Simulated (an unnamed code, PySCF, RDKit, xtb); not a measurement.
# BSnSiH2Cl+: a search for the lowest isomer, part 2 of 2

Given the formula BSnSiH2Cl+ (charge +1, odd number of electrons) and nothing else, which arrangement of the atoms is the most stable in the gas at 298.15 K, and what are its properties?

xtb, the unnamed code and PySCF; isolated molecules. The steps go on from the part before.

## Step 12: c935 at CCSD(T)/def2-SVP

Input file input.yaml:

```yaml
crystal:
  periodic: [false, false, false]
  atoms:
    - {symbol: B, position_ang: [1.771050, -0.192493, -0.623287]}
    - {symbol: Cl, position_ang: [0.242208, -0.517874, 0.269553]}
    - {symbol: Si, position_ang: [-3.407826, -0.240275, 0.886791]}
    - {symbol: Sn, position_ang: [-1.842673, 0.977176, -0.967330]}
    - {symbol: H, position_ang: [1.700433, 0.555946, -1.550491]}
    - {symbol: H, position_ang: [2.722738, -0.767450, -0.193015]}
basis:
  gaussian:
    orbitals: def2-SVP
total_charge: 1
magnetization:
  spin_polarized: true
  initial_magnetization: 1
correlation:
  method: ccsd_t
  frozen_orbitals: {Cl: 5, H: 0, Si: 5, B: 1, Sn: 4}
scf:
  omitted_lower_state_checks: [cluster_reference]
```

Run with:

```sh
$ dft run input.yaml --threads 2 --pin off --max-ram 4350MiB --events-out events.jsonl --progress --plain --runs-dir runs
```

Standard output, shortened:

```text
Warning: RAYON_NUM_THREADS=2 ignored (pool sized by the plan → 2); use --threads N
Functional definition: HF
  name "HF"
[...]
916 factors; integrals over basis functions are off by at most 8.8e-4 eV
[...]
mean field -26860.36894835 eV, -987.1003522400 hartree, gradient 2.8e-6 eV, S^2 1.553334; 19 other end points of the search recorded, 0 dependent functions left out
15 core orbitals not correlated: weight in the atoms' cores, before any rotation towards them, 1.000 or more for the frozen orbitals, at most 0.000 for the correlated occupied ones
reference -26860.36894835 eV, -987.1003522400 hartree; 15, 14 occupied and 56, 57 virtual orbitals, 916 factors
second order -9.07206053 eV of doubles, -0.00000000 eV of singles
cycle   1  -10.13046445 eV  change    -1.1e0 eV  update   1.1e-1
[...]
cycle  31  -10.86831034 eV  change    2.8e-5 eV  update   1.6e-5
perturbative correction -0.37239978 eV, -0.0136854394 hartree
Total energy: -26871.60965847 eV, -987.5134407176 hartree
Checks for a lower state left out: cluster_reference
```

It took 53 s on 2 threads of Intel Xeon Platinum 8259CL at 2.50GHz (Skylake/Cascade Lake), shared host; peak memory 0.54 GiB.


## Step 13: Free energies and the winner

Energies in kcal/mol from c687a; G adds the thermal terms to the CCSD(T)/def2-SVP energy.

```csv
label,SMILES,spin,B3LYP-D3(BJ)/def2-SVP,HF/def2-SVP,MP2/def2-SVP,CCSD(T)/def2-SVP,G,share at equilibrium,T1
c687a,[BH2][Si]1[Cl][Sn]1 ‡,doublet,0.0,0.0,0.0,0.0,0.0,100.0 %,0.022
c935,[BH2][Cl][Sn][Si] ‡,doublet,25.1,13.3,28.5,21.1,19.9,< 0.1 %,0.099
c006ar,Cl[Si]1[BH][SnH+]1,doublet,42.3,48.4,34.3,35.5,33.5,< 0.1 %,0.028
```

‡ marks the bonded skeleton alone, with all bonds drawn single: no Lewis structure was assigned that passes a check against the bond lengths.

Lowest found: c687a, `[BH2][Si]1[Cl][Sn]1` ‡, a doublet of point group Cs. Angles: B1–Si3–Cl2 114.2°, B1–Si3–Sn4 176.2°, Cl2–Si3–Sn4 69.6°, Si3–B1–H5 117.8°, Si3–B1–H6 116.6°, H5–B1–H6 125.6°.

```xyz
6

B    -2.7629   -2.4405    1.1456
Cl   -0.9309   -0.1533    3.1356
Si   -1.4617   -0.9202    1.1255
Sn    0.2220    1.0318    0.9282
H    -3.1586   -2.8237    2.2096
H    -3.0798   -2.8900    0.0812
```

‡ marks the bonded skeleton alone, with all bonds drawn single: no Lewis structure was assigned that passes a check against the bond lengths.

## Step 14: Density, orbitals and dipole (PBE0/def2-TZVPD)

Input file input.yaml:

```yaml
crystal:
  periodic: [false, false, false]
  atoms:
    - symbol: B
      position_ang: [-2.762935, -2.440458, 1.145605]
    - symbol: Cl
      position_ang: [-0.930865, -0.153298, 3.135614]
    - symbol: Si
      position_ang: [-1.461659, -0.920189, 1.125501]
    - symbol: Sn
      position_ang: [0.221974, 1.031788, 0.928177]
    - symbol: H
      position_ang: [-3.158561, -2.823699, 2.209632]
    - symbol: H
      position_ang: [-3.079762, -2.889993, 0.081240]
basis:
  gaussian:
    orbitals: def2-TZVPD
total_charge: 1
magnetization:
  spin_polarized: true
  initial_magnetization: 1
hamiltonian:
  xc: {name: PBE0}
output: {forces: true, orbitals: {seedname: orbitals}}
```

Run with:

```sh
$ dft run input.yaml --threads 2 --pin off --max-ram 4350MiB --events-out events.jsonl --progress --plain --runs-dir runs
```

Standard output, shortened:

```text
Warning: RAYON_NUM_THREADS=2 ignored (pool sized by the plan → 2); use --threads N
Functional definition: PBE0
  name "PBE0"
[...]
1359 factors; their error is unknown
[...]
mean field -26925.62816135 eV, -989.4985840834 hartree, gradient 4.6e-5 eV, S^2 0.756086; 0 other end points of the search recorded, 0 dependent functions left out
[...]
reference -26925.62820852 eV, -989.4985858169 hartree; 30, 29 occupied and 170, 171 virtual orbitals, 1359 factors
[...]
Atom 1 at    -0.930865    -0.153298     3.135614 Å, force     0.020201    -0.020113    -0.600938 eV/Å
Atom 2 at    -1.461659    -0.920189     1.125501 Å, force     0.207075     0.269752     0.390540 eV/Å
Atom 3 at     0.221974     1.031788     0.928177 Å, force    -0.313894    -0.349466     0.234219 eV/Å
Atom 4 at    -3.158561    -2.823699     2.209632 Å, force     0.084523     0.082176    -0.217214 eV/Å
Atom 5 at    -3.079762    -2.889993     0.081240 Å, force     0.066889     0.094389     0.218642 eV/Å
Dipole moment:    -0.037806    -0.077104    -0.448830 e Å
```

Wall time 12 s (2 threads of Intel Xeon Platinum 8259CL at 2.50GHz (Skylake/Cascade Lake), shared host); peak memory 0.73 GiB.

## Step 15: Frequencies after a tight-binding relaxation (GFN2-xTB)

Input file start.xyz:

```xyz
6
c687a
B     -2.762935    -2.440458     1.145605
Cl    -0.930865    -0.153298     3.135614
Si    -1.461659    -0.920189     1.125501
Sn     0.221974     1.031788     0.928177
H     -3.158561    -2.823699     2.209632
H     -3.079762    -2.889993     0.081240
```

Run with:

```sh
$ xtb start.xyz --gfn 2 --ohess tight --chrg 1 --uhf 1
```

Standard output, shortened:

```text
[...]
         ::                     SUMMARY                     ::
         :::::::::::::::::::::::::::::::::::::::::::::::::::::
         :: total energy             -10.270626028187 Eh    ::
         :: gradient norm              0.000085051379 Eh/a0 ::
         :: HOMO-LUMO gap              1.076894252394 eV    ::
         ::.................................................::
         :: SCC energy               -10.307397963339 Eh    ::
         :: -> isotropic ES            0.075103610756 Eh    ::
         :: -> anisotropic ES         -0.016945415382 Eh    ::
         :: -> anisotropic XC         -0.018668033629 Eh    ::
         :: -> dispersion             -0.003915450416 Eh    ::
         :: repulsion energy           0.036771935151 Eh    ::
         :: add. restraining           0.000000000000 Eh    ::
         :: total charge               1.000000000000 e     ::
         :::::::::::::::::::::::::::::::::::::::::::::::::::::
[...]
          | TOTAL ENERGY              -10.270626028068 Eh   |
          | TOTAL ENTHALPY            -10.241449010654 Eh   |
          | TOTAL FREE ENERGY         -10.284180578726 Eh   |
          | GRADIENT NORM               0.000084983646 Eh/α |
[...]
```

## Step 16: Electronic excitations (TD-CAM-B3LYP/def2-SVPD)

Input file job.py:

```python
from pyscf import gto, dft, tdscf

mol = gto.Mole()
mol.atom = '''
B       -2.762935      -2.440458       1.145605
Cl      -0.930865      -0.153298       3.135614
Si      -1.461659      -0.920189       1.125501
Sn       0.221974       1.031788       0.928177
H       -3.158561      -2.823699       2.209632
H       -3.079762      -2.889993       0.081240
'''
mol.basis = 'def2-svpd'
mol.max_memory = 3100
mol.charge = 1
mol.ecp = {'Sn': 'def2-svp'}
mol.spin = 1
mol.verbose = 3
mol.build()

mf = dft.UKS(mol)
mf.xc = 'cam-b3lyp'
mf = mf.density_fit(auxbasis='def2-universal-jkfit')
mf.max_cycle = 100
mf.grids.level = 2
mf.kernel()
if not mf.converged:
    mf = mf.newton().run(mf.mo_coeff, mf.mo_occ)

energy = mf.e_tot
print('Final energy', energy)

td = mf.TDA()
td.nstates = 5
td.kernel()
td.analyze()
roots = td.e * 27.211386
osc = td.oscillator_strength()
print('state   eV      nm      f')
for i, (w, f) in enumerate(zip(roots, osc), 1):
    print('%3d %9.4f %8.1f %9.5f' % (i, w, 1239.842 / w, f))
```

Run with:

```sh
$ OMP_NUM_THREADS=2 python job.py
```

Standard output:

```text
WARN: HOMO -0.612979266914555 >= LUMO -0.61297926691455

converged SCF energy = -989.486685656866  <S^2> = 0.75478713  2S+1 = 2.0047814
Final energy -989.4866856568658
Excitation energies (eV)
[1.62396623 1.85808857 2.28240608 2.33266588 3.06165784]

** Excitation energies and oscillator strengths **
state   eV      nm      f
  1    1.6240    763.5   0.06206
  2    1.8581    667.3   0.00002
  3    2.2824    543.2   0.00115
  4    2.3327    531.5   0.00039
  5    3.0617    405.0   0.00021
```

The roots found:

| excited state | energy (eV) | strength |
| --- | --- | --- |
| 1 | 1.624 | 0.0621 |
| 2 | 1.858 | 0.0000 |
| 3 | 2.282 | 0.0011 |
| 4 | 2.333 | 0.0004 |
| 5 | 3.062 | 0.0002 |

## Step 17: One electron fewer at the same geometry (PBE0/def2-TZVPD)

Input file input.yaml:

```yaml
crystal:
  periodic: [false, false, false]
  atoms:
    - {symbol: B, position_ang: [-2.762935, -2.440458, 1.145605]}
    - {symbol: Cl, position_ang: [-0.930865, -0.153298, 3.135614]}
    - {symbol: Si, position_ang: [-1.461659, -0.920189, 1.125501]}
    - {symbol: Sn, position_ang: [0.221974, 1.031788, 0.928177]}
    - {symbol: H, position_ang: [-3.158561, -2.823699, 2.209632]}
    - {symbol: H, position_ang: [-3.079762, -2.889993, 0.081240]}
basis:
  gaussian:
    orbitals: def2-TZVPD
total_charge: 2
hamiltonian:
  xc: pbe0
```

Run with:

```sh
$ dft run input.yaml --threads 2 --pin off --max-ram 4350MiB --events-out events.jsonl --progress --plain --runs-dir runs
```

Standard output, shortened:

```text
Warning: RAYON_NUM_THREADS=2 ignored (pool sized by the plan → 2); use --threads N
[... 2 set-up lines as earlier in the session ...]
[...]
1359 factors; their error is unknown
[...]
mean field -26912.83283422 eV, -989.0283644843 hartree, gradient 4.1e-5 eV, S^2 0.000000; 0 other end points of the search recorded, 0 dependent functions left out
reference -26912.83287639 eV, -989.0283660339 hartree; 29, 29 occupied and 171, 171 virtual orbitals, 1359 factors
Total energy: -26912.83287639 eV, -989.0283660339 hartree
```

It took 5.1 s on 2 threads of Intel Xeon Platinum 8259CL at 2.50GHz (Skylake/Cascade Lake), shared host.

Difference from the parent: 12.80 eV. Only this spin of the product was run; a higher spin can lie lower.

## Step 18: One electron more at the same geometry (PBE0/def2-TZVPD)

Input file input.yaml:

```yaml
crystal:
  periodic: [false, false, false]
  atoms:
    - symbol: B
      position_ang: [-2.762935, -2.440458, 1.145605]
    - symbol: Cl
      position_ang: [-0.930865, -0.153298, 3.135614]
    - symbol: Si
      position_ang: [-1.461659, -0.920189, 1.125501]
    - symbol: Sn
      position_ang: [0.221974, 1.031788, 0.928177]
    - symbol: H
      position_ang: [-3.158561, -2.823699, 2.209632]
    - symbol: H
      position_ang: [-3.079762, -2.889993, 0.081240]
basis:
  gaussian:
    orbitals: def2-TZVPD
scf:
  lower_state_search: "off"
hamiltonian:
  xc: {name: PBE0}
```

Run with:

```sh
$ dft run input.yaml --threads 2 --pin off --max-ram 4350MiB --events-out events.jsonl --progress --plain --runs-dir runs
```

Standard output, shortened:

```text
Warning: RAYON_NUM_THREADS=2 ignored (pool sized by the plan → 2); use --threads N
[... 2 set-up lines as earlier in the session ...]
[...]
1359 factors; their error is unknown
[...]
mean field -26932.58231809 eV, -989.7541446298 hartree, gradient 2.2e-6 eV, S^2 0.000000; 0 other end points of the search recorded, 0 dependent functions left out
reference -26932.58236051 eV, -989.7541461887 hartree; 30, 30 occupied and 170, 170 virtual orbitals, 1359 factors
Total energy: -26932.58236051 eV, -989.7541461887 hartree
Checks for a lower state left out: stability, starts, cluster_reference, orbital_swaps, neighbouring_geometries, increment
```

Run time: 3.6 s. Hardware: 2 threads of Intel Xeon Platinum 8259CL at 2.50GHz (Skylake/Cascade Lake), shared host.

Parent less the species with the added electron: 6.95 eV.

## Step 19: The quartet at the same geometry (PBE0/def2-TZVPD)

Input file input.yaml:

```yaml
crystal:
  periodic: [false, false, false]
  atoms:
    - {symbol: B, position_ang: [-2.762935, -2.440458, 1.145605]}
    - {symbol: Cl, position_ang: [-0.930865, -0.153298, 3.135614]}
    - {symbol: Si, position_ang: [-1.461659, -0.920189, 1.125501]}
    - {symbol: Sn, position_ang: [0.221974, 1.031788, 0.928177]}
    - {symbol: H, position_ang: [-3.158561, -2.823699, 2.209632]}
    - {symbol: H, position_ang: [-3.079762, -2.889993, 0.081240]}
basis:
  gaussian: {orbitals: def2-TZVPD}
total_charge: 1
magnetization: {spin_polarized: true, initial_magnetization: 3}
hamiltonian: {xc: pbe0}
```

Run with:

```sh
$ dft run input.yaml --threads 2 --pin off --max-ram 4350MiB --events-out events.jsonl --progress --plain --runs-dir runs
```

Standard output, shortened:

```text
Warning: RAYON_NUM_THREADS=2 ignored (pool sized by the plan → 2); use --threads N
[... 2 set-up lines as earlier in the session ...]
[...]
1359 factors; their error is unknown
[...]
mean field -26923.71306883 eV, -989.4282057313 hartree, gradient 2.2e-5 eV, S^2 3.759193; 2 other end points of the search recorded, 0 dependent functions left out
reference -26923.71311597 eV, -989.4282074636 hartree; 31, 28 occupied and 169, 172 virtual orbitals, 1359 factors
Total energy: -26923.71311597 eV, -989.4282074636 hartree
```

Wall time 12 s (2 threads of Intel Xeon Platinum 8259CL at 2.50GHz (Skylake/Cascade Lake), shared host); peak memory 0.73 GiB.

It lies 1.92 eV above the doublet.

## Step 20: Stability of the SCF solution (PBE0/def2-SVP)

Input file run.py:

```python
from pyscf import gto, dft

mol = gto.M(
    atom=[
    ('B', (-2.762935, -2.440458, 1.145605)),
    ('Cl', (-0.930865, -0.153298, 3.135614)),
    ('Si', (-1.461659, -0.920189, 1.125501)),
    ('Sn', (0.221974, 1.031788, 0.928177)),
    ('H', (-3.158561, -2.823699, 2.209632)),
    ('H', (-3.079762, -2.889993, 0.081240)),
],
    basis='def2-svp',
    charge=1,
    spin=1,
    verbose=3,
    ecp={'Sn': 'def2-svp'},
    max_memory=3100,
)

myscf = dft.UKS(mol)
myscf.xc = 'pbe0'
myscf = myscf.density_fit(auxbasis='def2-universal-jkfit')
myscf.grids.level = 3
myscf.max_cycle = 100
myscf.kernel()
if not myscf.converged:
    myscf = myscf.newton().run(myscf.mo_coeff, myscf.mo_occ)

etot = myscf.e_tot
print('E = %.10f Eh' % etot)
mo_i, mo_e, stable_i, stable_e = myscf.stability(internal=True, external=True, return_status=True)
print('stable: internal', stable_i, 'external', stable_e)
```

Run with:

```sh
$ OMP_NUM_THREADS=2 python run.py
```

Standard output:

```text
WARN: HOMO -0.603718677835031 >= LUMO -0.603718677835031

converged SCF energy = -989.205231212759  <S^2> = 0.75500067  2S+1 = 2.0049944
E = -989.2052312128 Eh
<class 'pyscf.df.df_jk.DFUKS'> wavefunction is stable in the internal stability analysis
<class 'pyscf.df.df_jk.DFUKS'> wavefunction is stable in the real -> complex stability analysis
<class 'pyscf.df.df_jk.DFUKS'> wavefunction has an UHF/UKS -> GHF/GKS instability
stable: internal True external False
```

The stability test raises a flag; for an open shell a flag towards a general spinor solution can be the free rotation of the spin.

## Step 21: Outcome

The summary covers parts 1 to 2.

```
                                                        quantity                                                                               value
                                          lowest structure found                                                  [BH2][Si]1[Cl][Sn]1 ‡, doublet, Cs
                                                   next finalist                             [BH2][Cl][Sn][Si] ‡, doublet, 19.9 kcal/mol higher in G
                       share at equilibrium, among the finalists                                                                             100.0 %
                                                          funnel  97 starts, 59 minima at GFN2-xTB, 6 screening runs, 1 rescued, 5 relaxed, 3 ranked
harmonic wavenumbers, lowest and highest (B3LYP-D3(BJ)/def2-SVP)                                                                    52 and 2760 cm⁻¹
                             rotational constants, same geometry                                                       0.1422, 0.04254, 0.03274 cm⁻¹
            HOMO energy (highest over α and β) (PBE0/def2-TZVPD)                                                                           -10.99 eV
             LUMO energy (lowest over α and β) (PBE0/def2-TZVPD)                                                                            -8.62 eV
                      lowest excitation (TD-CAM-B3LYP/def2-SVPD)                                                                 1.62 eV (f = 0.062)
    vertical ionisation energy (to the singlet ion of charge +2)                                                                            12.80 eV
                  vertical recombination energy (electron added)                                                                             6.95 eV
                                   vertical quartet less doublet                                                                            +1.92 eV
```

What this shows: `[BH2][Si]1[Cl][Sn]1` ‡ comes out lowest. Among the finalists first place is clear (19.9 kcal/mol); structures outside the list aren't covered. B3LYP-D3(BJ)/def2-SVP, HF/def2-SVP and MP2/def2-SVP already put its bonding pattern lowest among the structures in one piece. A large T1 diagnostic among the finalists warns that one reference determinant may not suffice. It concerns: the finalist [BH2][Cl][Sn][Si] ‡ (doublet). Spin-orbit coupling, which matters for elements this heavy, is left out. The stability test raises a flag; for an open shell a flag towards a general spinor solution can be the free rotation of the spin. Lowest found is not proven lowest: the search is finite, and each finalist counts with one conformer. Patterns outside the rules of the enumeration were met only by chance.

‡ marks the bonded skeleton alone, with all bonds drawn single: no Lewis structure was assigned that passes a check against the bond lengths.
